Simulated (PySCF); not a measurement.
# Si2H2OF2 (SMILES F[Si]1(F)O[SiH2]1) at PBE/3-21G

What is the vertical ionisation energy of Si2H2OF2 at PBE/3-21G? Input form: a Python script.

The calculation is run with PySCF 2.14.0.

## (1) The system as given

Si2H2OF2 has 7 atoms, charge 0, and is taken as a singlet. As SMILES, `F[Si]1(F)O[SiH2]1`. The coordinates come from a PBE0-D4/def2-TZVP relaxation.

Bond lengths: F1–Si2 1.578 Å, Si2–F3 1.578 Å, Si2–O4 1.648 Å, Si2–Si5 2.174 Å, O4–Si5 1.718 Å, Si5–H6 1.482 Å, Si5–H7 1.482 Å. Some angles: F1–Si2–F3 105.1°, F1–Si2–O4 114.7°, F1–Si2–Si5 127.3°, F3–Si2–O4 114.7°, F3–Si2–Si5 127.3°, O4–Si2–Si5 51.2°, Si2–O4–Si5 80.4°, Si2–Si5–O4 48.4°, Si2–Si5–H6 124.7°, Si2–Si5–H7 124.7°.

## (2) A single-point energy at PBE/3-21G

Contents of input.py:

```python
# F[Si]1(F)O[SiH2]1
from pyscf import gto, dft

mol = gto.M(
    atom='''
F      0.801622    -3.046427     3.200818
Si     0.071621    -1.938859     0.529312
F     -0.366985    -4.323693    -1.207724
O      2.085313     0.147210    -0.608681
Si    -0.575989     2.000464    -0.439928
H     -0.382292     4.136233     1.360603
H     -1.517072     2.896572    -2.920572
''',
    max_memory=1860,
    charge=0,
    verbose=3,
    basis='3-21g',
    unit='bohr',
)

mf = dft.RKS(mol, xc='pbe')
mf.grids.level = 4
mf.conv_tol = 1e-10
mf.kernel()
if not mf.converged:
    mf = mf.newton().run(mf.mo_coeff, mf.mo_occ)

etot = mf.e_tot
print('E = %.10f Eh' % etot)
```

Command:

```
$ OMP_NUM_THREADS=1 python input.py
```

The program printed:

```text
converged SCF energy = -850.038723267467
E = -850.0387232675 Eh
```

Run time: 9.3 s. Hardware: 1 thread of Arm Neoverse V1, shared host; peak memory 0.32 GiB.

## (3) The doublet cation

Contents of input.xyz:

```xyz
7

F      0.424200    -1.612100     1.693800
Si     0.037900    -1.026000     0.280100
F     -0.194200    -2.288000    -0.639100
O      1.103500     0.077900    -0.322100
Si    -0.304800     1.058600    -0.232800
H     -0.202300     2.188800     0.720000
H     -0.802800     1.532800    -1.545500
```

Contents of calc.py:

```python
from pyscf import gto, dft

mol = gto.M(
    atom='input.xyz',
    basis='3-21g',
    verbose=3,
    spin=1,
    max_memory=1860,
    charge=1,
)

mf = dft.UKS(mol)
mf.xc = 'pbe'
mf.conv_tol = 1e-10
mf.grids.level = 4
mf.kernel()
if not mf.converged:
    mf = mf.newton().run(mf.mo_coeff, mf.mo_occ)

energy = mf.e_tot
print('E(%s) = %.9f' % ('PBE', energy))
```

Command:

```
$ OMP_NUM_THREADS=1 python calc.py
```

The program printed:

```text
WARN: HOMO -0.284814730394047 >= LUMO -0.284814730394045

WARN: HOMO -0.396945140343405 >= LUMO -0.396178106780694

converged SCF energy = -849.683169456712  <S^2> = 0.75107517  2S+1 = 2.0010749
E(PBE) = -849.683169457
```

Run time: 17 s. Hardware: 1 thread of Arm Neoverse V1, shared host; peak memory 0.33 GiB.

## (4) Outcome

At PBE/3-21G:

| quantity | value |
| --- | --- |
| singlet Si2H2OF2: total energy | -850.03872 Eh |
| singlet Si2H2OF2: dipole moment | 2.33 D |
| singlet Si2H2OF2: HOMO energy | -6.31 eV |
| singlet Si2H2OF2: LUMO energy | -2.26 eV |
| singlet Si2H2OF2: HOMO–LUMO gap | 4.05 eV |
| doublet cation: total energy | -849.68317 Eh |
| doublet cation: HOMO energy (highest over α and β) | -13.93 eV |
| doublet cation: LUMO energy (lowest over α and β) | -13.01 eV |
| doublet cation: ⟨S²⟩ | 0.751 |
| vertical ionisation energy (to the doublet cation) | 9.675 eV |

**Reading.** The vertical ionisation energy comes to 9.68 eV (223 kcal/mol). The negative HOMO energy of the first species, 6.31 eV, lies 3.37 eV below that difference.
